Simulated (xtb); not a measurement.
# GFN1-xTB run of CH4BFN2 (SMILES [H]/N=C(/N)BF)

We compute an optimisation with harmonic vibrations of CH4BFN2. 

Program for the calculation: xtb 6.7.1.

17 further runs of the same task are left out: 17 set aside as unsound or not needed.

**1. Starting point**

CH4BFN2: 9 atoms, total charge 0, spin state singlet. SMILES: `[H]/N=C(/N)BF`. The shape is that of a PBE0-D4/def2-TZVP optimisation. This is one conformer, not always the lowest. The run starts from this shape.

Bond lengths: N1–C2 1.284 Å, C2–N3 1.361 Å, C2–B4 1.570 Å, B4–F5 1.323 Å, N1–H6 1.017 Å, N3–H7 1.003 Å, N3–H8 1.006 Å, B4–H9 1.197 Å. Angles: N1–C2–N3 120.6°, N1–C2–B4 121.4°, N3–C2–B4 118.0°, C2–B4–F5 119.8°, C2–N1–H6 109.7°, C2–N3–H7 119.9°, C2–N3–H8 118.4°, C2–B4–H9 121.7°, F5–B4–H9 118.5°, H7–N3–H8 118.2°.

**2. An optimisation with harmonic vibrations at GFN1-xTB**

.CHRG

```
0
```

.UHF

```
0
```

input.xyz

```xyz
9
CH4BFN2
N      0.36480     0.30180    -1.54670
C      0.11880    -0.08230    -0.34610
N      0.47140    -1.32900     0.06910
B     -0.60120     0.85980     0.68270
F     -0.74700     0.47250     1.93890
H     -0.00130     1.23960    -1.68850
H      0.45200    -1.55480     1.04600
H      1.04270    -1.89240    -0.53840
H     -1.01170     1.93860     0.36600
```

Started as:

```bash
$ xtb --ohess vtight --gfn 1 -- input.xyz | tee xtb.out
```

Standard output:

```text
* xtb version 6.7.1
   ID    Z sym.   atoms
    1    7 N      1, 3
    2    6 C      2
    3    5 B      4
    4    9 F      5
    5    1 H      6-9

           -------------------------------------------------
          |                Calculation Setup                |
           -------------------------------------------------

          program call               : xtb --ohess vtight --gfn 1 -- input.xyz
          coordinate file            : input.xyz
          omp threads                :                     1

           -------------------------------------------------
          |                 G F N 1 - x T B                 |
           -------------------------------------------------

      * Hamiltonian:
        H0-scaling (s, p, d)           1.850000    2.250000    2.000000
        zeta-weighting                 0.000000
      * Dispersion:
        s8                             2.400000
        a1                             0.630000
        a2                             5.000000
        s9                             0.000000
      * Repulsion:
        kExp                           1.500000
        rExp                           1.000000
      * Coulomb:
        alpha                          2.000000
        third order                    atomic
        anisotropic                    false
      * Halogen bond correction:
        rad-scale                      1.300000
        damping                        0.440000

          ...................................................
          :                      SETUP                      :
          :.................................................:
          :  # basis functions                  28          :
          :  # atomic orbitals                  28          :
          :  # shells                           18          :
          :  # electrons                        28          :
          :  # halogen bonds                     0          :
          :  max. iterations                   250          :
          :  Hamiltonian                  GFN1-xTB          :
          :  restarted?                      false          :
          :  GBSA solvation                  false          :
          :  PC potential                    false          :
          :  electronic temp.          300.0000000     K    :
          :  accuracy                    1.0000000          :
          :  -> integral cutoff          0.2500000E+02      :
          :  -> integral neglect         0.1000000E-07      :
          :  -> SCF convergence          0.1000000E-05 Eh   :
          :  -> wf. convergence          0.2000000E-04 e    :
          :  Broyden damping             0.4000000          :
          :  net charge                          0          :
          :  unpaired electrons                  0          :
          ...................................................

 iter      E             dE          RMSdq      gap      omega  full diag
   1    -17.3454252 -0.173454E+02  0.769E+00    3.27       0.0  T
   2    -17.3789912 -0.335659E-01  0.460E+00    2.91       1.0  T
   3    -17.3731539  0.583722E-02  0.161E+00    2.87       1.0  T
[... 7 lines of this table left out ...]
  11    -17.3845822 -0.252211E-09  0.252E-05    2.92    1320.5  T

   *** convergence criteria satisfied after 11 iterations ***

         #    Occupation            Energy/Eh            Energy/eV
      -------------------------------------------------------------
         1        2.0000           -0.8572529             -23.3270
       ...           ...                  ...                  ...
         8        2.0000           -0.5637744             -15.3411
         9        2.0000           -0.5442713             -14.8104
        10        2.0000           -0.5227465             -14.2247
[... 8 lines of this table left out ...]
        19                         -0.0692831              -1.8853
       ...                                ...                  ...
        28                          0.6715645              18.2742
      -------------------------------------------------------------
                  HL-Gap            0.1071685 Eh            2.9162 eV
             Fermi-level           -0.3555381 Eh           -9.6747 eV

 SCC (total)                   0 d,  0 h,  0 min,  0.008 sec
 SCC setup                      ...        0 min,  0.000 sec (  1.308%)
 Dispersion                     ...        0 min,  0.000 sec (  0.483%)
 classical contributions        ...        0 min,  0.000 sec (  0.214%)
 integral evaluation            ...        0 min,  0.002 sec ( 21.362%)
 iterations                     ...        0 min,  0.002 sec ( 31.418%)
 molecular gradient             ...        0 min,  0.003 sec ( 42.612%)
 printout                       ...        0 min,  0.000 sec (  2.138%)

[... 3 lines left out ...]
         :: total energy             -17.229133377753 Eh    ::
[... 38 lines left out ...]
          :   energy convergence         0.1000000E-06 Eh   :
          :   grad. convergence          0.2000000E-03 Eh/α :
[... 26 lines left out ...]
 * total energy  :   -17.2291334 Eh     change       -0.4600764E-11 Eh
[... 18 lines left out ...]
 * total energy  :   -17.2298558 Eh     change       -0.7223880E-03 Eh
[... 18 lines left out ...]
 * total energy  :   -17.2301928 Eh     change       -0.3370516E-03 Eh
[... 18 lines left out ...]
 * total energy  :   -17.2302317 Eh     change       -0.3884038E-04 Eh
[... 17 lines left out ...]
 * total energy  :   -17.2302980 Eh     change       -0.6636654E-04 Eh
[... 17 lines left out ...]
 * total energy  :   -17.2303231 Eh     change       -0.2511699E-04 Eh
[... 18 lines left out ...]
 * total energy  :   -17.2303378 Eh     change       -0.1463986E-04 Eh
[... 17 lines left out ...]
 * total energy  :   -17.2303422 Eh     change       -0.4422916E-05 Eh
[... 16 lines left out ...]
 * total energy  :   -17.2303437 Eh     change       -0.1509832E-05 Eh
[... 16 lines left out ...]
 * total energy  :   -17.2303442 Eh     change       -0.5012205E-06 Eh
[... 14 lines left out ...]
 * total energy  :   -17.2303443 Eh     change       -0.4363159E-07 Eh
[... 4 lines left out ...]
   *** GEOMETRY OPTIMIZATION CONVERGED AFTER 11 ITERATIONS ***
[... 2 lines left out ...]
 total energy gain   :        -0.0012109 Eh       -0.7598 kcal/mol
[... 15 lines left out ...]
 final structure:
[... 32 lines left out ...]
          |                Final Singlepoint                |
[... 19 lines left out ...]
          :  -> SCF convergence          0.1000000E-05 Eh   :
          :  -> wf. convergence          0.2000000E-04 e    :
[... 10 lines left out ...]
   *** convergence criteria satisfied after 3 iterations ***
[... 28 lines left out ...]
         :: total energy             -17.230344258773 Eh    ::
[... 74 lines left out ...]
Topologies differ in total number of bonds
Writing topology from bond orders to xtbtopo.mol

 dipole moment from electron density (au)
     X       Y       Z
   0.1741   0.0746   0.5276  total (Debye):    1.425

           -------------------------------------------------
          |                Geometry Summary                 |
           -------------------------------------------------

      molecular mass/u    :       73.8653365
   center of mass at/Å    :       -0.1077938       0.0126907       0.2413535
  moments of inertia/u·Å² :        0.4992087E+02   0.1299791E+03   0.1796259E+03
rotational constants/cm⁻¹ :        0.3376871E+00   0.1296949E+00   0.9384855E-01

 * 7 selected distances

     #   Z          #   Z                                           value/Å
     1   7 N        2   6 C                                       1.2827611
     2   6 C        3   7 N                                       1.3700239
     2   6 C        4   5 B                                       1.5541930 (max)
     4   5 B        5   9 F                                       1.3393592
     3   7 N        7   1 H                                       1.0045578 (min)
     3   7 N        8   1 H                                       1.0056642
     4   5 B        9   1 H                                       1.1839640

 * 5 distinct bonds (by element types)

   Z      Z             #   av. dist./Å        max./Å        min./Å
Molecule has no symmetry elements
It seems to be the C1 point group
   1 H    5 B           1     1.1839640     1.1839640     1.1839640
   5 B    6 C           1     1.5541930     1.5541930     1.5541930
   1 H    7 N           2     1.0051110     1.0056642     1.0045578
   6 C    7 N           2     1.3263925     1.3700239     1.2827611
   5 B    9 F           1     1.3393592     1.3393592     1.3393592

           -------------------------------------------------
          |               Frequency Printout                |
           -------------------------------------------------
 projected vibrational frequencies (cm⁻¹)
eigval :       -0.00    -0.00    -0.00     0.00     0.00     0.00
eigval :       94.65   176.45   357.05   398.86   413.79   487.32
eigval :      525.41   739.25   812.49   840.73  1037.45  1070.00
eigval :     1108.38  1226.52  1383.34  1487.66  1628.28  2572.95
eigval :     3378.20  3508.10  3615.00
 reduced masses (amu)
   1: 13.69   2: 12.97   3: 14.50   4: 14.08   5: 14.57   6: 11.57   7: 11.25   8: 13.57
   9:  5.99  10:  5.56  11:  9.94  12:  7.97  13:  8.09  14:  5.73  15:  3.51  16:  9.05
  17:  5.01  18:  5.64  19:  5.75  20: 10.66  21:  8.48  22:  4.32  23: 12.36  24:  1.82
  25:  1.87  26:  1.46  27:  2.19
 IR intensities (km·mol⁻¹)
   1:  0.60   2:  0.24   3:  0.32   4:  0.23   5:  0.08   6:  0.16   7: 10.54   8:  9.55
   9: 11.44  10:232.31  11:124.75  12:137.25  13: 68.94  14: 99.59  15:  9.72  16: 23.35
  17: 47.74  18: 14.47  19: 61.42  20:465.23  21: 28.91  22:139.86  23:165.43  24:150.15
  25:  5.29  26: 21.23  27:  8.85
 Raman intensities (Ä⁴*amu⁻¹)
   1:  0.00   2:  0.00   3:  0.00   4:  0.00   5:  0.00   6:  0.00   7:  0.00   8:  0.00
   9:  0.00  10:  0.00  11:  0.00  12:  0.00  13:  0.00  14:  0.00  15:  0.00  16:  0.00
  17:  0.00  18:  0.00  19:  0.00  20:  0.00  21:  0.00  22:  0.00  23:  0.00  24:  0.00
  25:  0.00  26:  0.00  27:  0.00
 output can be read by thermo (or use thermo option).
 writing <g98.out> molden fake output.
 recommended (thermochemical) frequency scaling factor: 1.0
           -------------------------------------------------
          |             Thermodynamic Functions             |
           -------------------------------------------------

c1  symmetry found (for desy threshold:  0.10E+00) used in thermo

          ...................................................
          :                      SETUP                      :
          :.................................................:
          :  # frequencies                          21      :
          :  # imaginary freq.                       0      :
          :  linear?                             false      :
          :  only rotor calc.                    false      :
          :  symmetry                               c1      :
          :  rotational number                       1      :
          :  scaling factor                  1.0000000      :
          :  rotor cutoff                   50.0000000 cm⁻¹ :
          :  imag. cutoff                  -20.0000000 cm⁻¹ :
          :.................................................:

    mode    ω/cm⁻¹     T·S(HO)/kcal·mol⁻¹    T·S(FR)/kcal·mol⁻¹   T·S(vib)
   ------------------------------------------------------------------------
       1     94.65    -1.06187 ( 92.78%)    -0.86705 (  7.22%)    -1.04779
       2    176.45    -0.70531 ( 99.36%)    -0.68275 (  0.64%)    -0.70517
   ------------------------------------------------------------------------

   temp. (K)  partition function   enthalpy   heat capacity  entropy
                                   cal/mol     cal/K/mol   cal/K/mol   J/K/mol
 298.15  VIB   10.3                 1944.472     14.012     11.107
         ROT  0.825E+05              888.752      2.981     25.477
         INT  0.849E+06             2833.225     16.993     36.584
         TR   0.614E+27             1481.254      4.968     38.797
         TOT                        4314.4786    21.9610    75.3817   315.3968

       T/K    H(0)-H(T)+PV         H(T)/Eh          T*S/Eh         G(T)/Eh
   ------------------------------------------------------------------------
    298.15    0.687556E-02    0.680714E-01    0.358163E-01    0.322552E-01
   ------------------------------------------------------------------------

         :::::::::::::::::::::::::::::::::::::::::::::::::::::
         ::                  THERMODYNAMIC                  ::
         :::::::::::::::::::::::::::::::::::::::::::::::::::::
         :: total free energy         -17.198089091181 Eh   ::
         ::.................................................::
         :: total energy              -17.230344258773 Eh   ::
         :: zero point energy           0.061195864467 Eh   ::
         :: G(RRHO) w/o ZPVE           -0.028940696875 Eh   ::
         :: G(RRHO) contrib.            0.032255167592 Eh   ::
         :::::::::::::::::::::::::::::::::::::::::::::::::::::

optimized geometry written to: xtbopt.xyz

           -------------------------------------------------
          | TOTAL ENERGY              -17.230344258773 Eh   |
          | TOTAL ENTHALPY            -17.162272834945 Eh   |
          | TOTAL FREE ENERGY         -17.198089091181 Eh   |
          | GRADIENT NORM               0.000040071938 Eh/α |
          | HOMO-LUMO GAP               2.835958645945 eV   |
           -------------------------------------------------

------------------------------------------------------------------------
------------------------------------------------------------------------
 total:
 * wall-time:     0 d,  0 h,  0 min,  0.475 sec
 *  cpu-time:     0 d,  0 h,  0 min,  0.475 sec
 * ratio c/w:     1.000 speedup
 SCF:
 * wall-time:     0 d,  0 h,  0 min,  0.008 sec
 *  cpu-time:     0 d,  0 h,  0 min,  0.008 sec
 * ratio c/w:     0.993 speedup
 ANC optimizer:
 * wall-time:     0 d,  0 h,  0 min,  0.080 sec
 *  cpu-time:     0 d,  0 h,  0 min,  0.080 sec
 * ratio c/w:     0.999 speedup
 analytical hessian:
 * wall-time:     0 d,  0 h,  0 min,  0.380 sec
 *  cpu-time:     0 d,  0 h,  0 min,  0.380 sec
 * ratio c/w:     1.000 speedup
```

Standard error:

```text
normal termination of xtb
```

It also wrote vibspectrum:

```text
$vibrational spectrum
#  mode     symmetry     wave number   IR intensity    selection rules
#                         cm**(-1)      (km*mol⁻¹)        IR
     1                      -0.00         0.00000          -
     2                      -0.00         0.00000          -
     3                      -0.00         0.00000          -
     4                       0.00         0.00000          -
     5                       0.00         0.00000          -
     6                       0.00         0.00000          -
     7        a             94.65        10.53702         YES
     8        a            176.45         9.54781         YES
     9        a            357.05        11.43865         YES
    10        a            398.86       232.30830         YES
    11        a            413.79       124.75343         YES
    12        a            487.32       137.25150         YES
    13        a            525.41        68.93752         YES
    14        a            739.25        99.58788         YES
    15        a            812.49         9.71765         YES
    16        a            840.73        23.34534         YES
    17        a           1037.45        47.74421         YES
    18        a           1070.00        14.46851         YES
    19        a           1108.38        61.42286         YES
    20        a           1226.52       465.22973         YES
    21        a           1383.34        28.91198         YES
    22        a           1487.66       139.85819         YES
    23        a           1628.28       165.43149         YES
    24        a           2572.95       150.14548         YES
    25        a           3378.20         5.28692         YES
    26        a           3508.10        21.23117         YES
    27        a           3615.00         8.85442         YES
$end
```

It took 0.5 s on 1 thread of Intel Xeon Platinum 8259CL at 2.50GHz (Skylake/Cascade Lake), shared host.

**3. Results**

Level: GFN1-xTB.

| quantity | value |
| --- | --- |
| total energy at the end | -17.23034 Eh |
| dipole moment | 1.43 D |
| HOMO energy | -11.18 eV |
| LUMO energy | -8.34 eV |
| HOMO–LUMO gap | 2.84 eV |
| dispersion energy | -6.29 kJ/mol |
| lowest harmonic wavenumber | 95 cm⁻¹ |
| highest harmonic wavenumber | 3615 cm⁻¹ |
| zero-point energy | 160.7 kJ/mol |

In words: At the final geometry: Bond lengths: N1–C2 1.283 Å, C2–N3 1.370 Å, C2–B4 1.554 Å, B4–F5 1.339 Å, N1–H6 1.022 Å, N3–H7 1.005 Å, N3–H8 1.006 Å, B4–H9 1.184 Å. Angles: N1–C2–N3 118.7°, N1–C2–B4 124.2°, N3–C2–B4 117.1°, C2–B4–F5 117.1°, C2–N1–H6 112.2°, C2–N3–H7 117.4°, C2–N3–H8 116.4°, C2–B4–H9 126.6°, F5–B4–H9 116.3°, H7–N3–H8 117.5°. All 21 modes are real, so the shape is a minimum at this level.
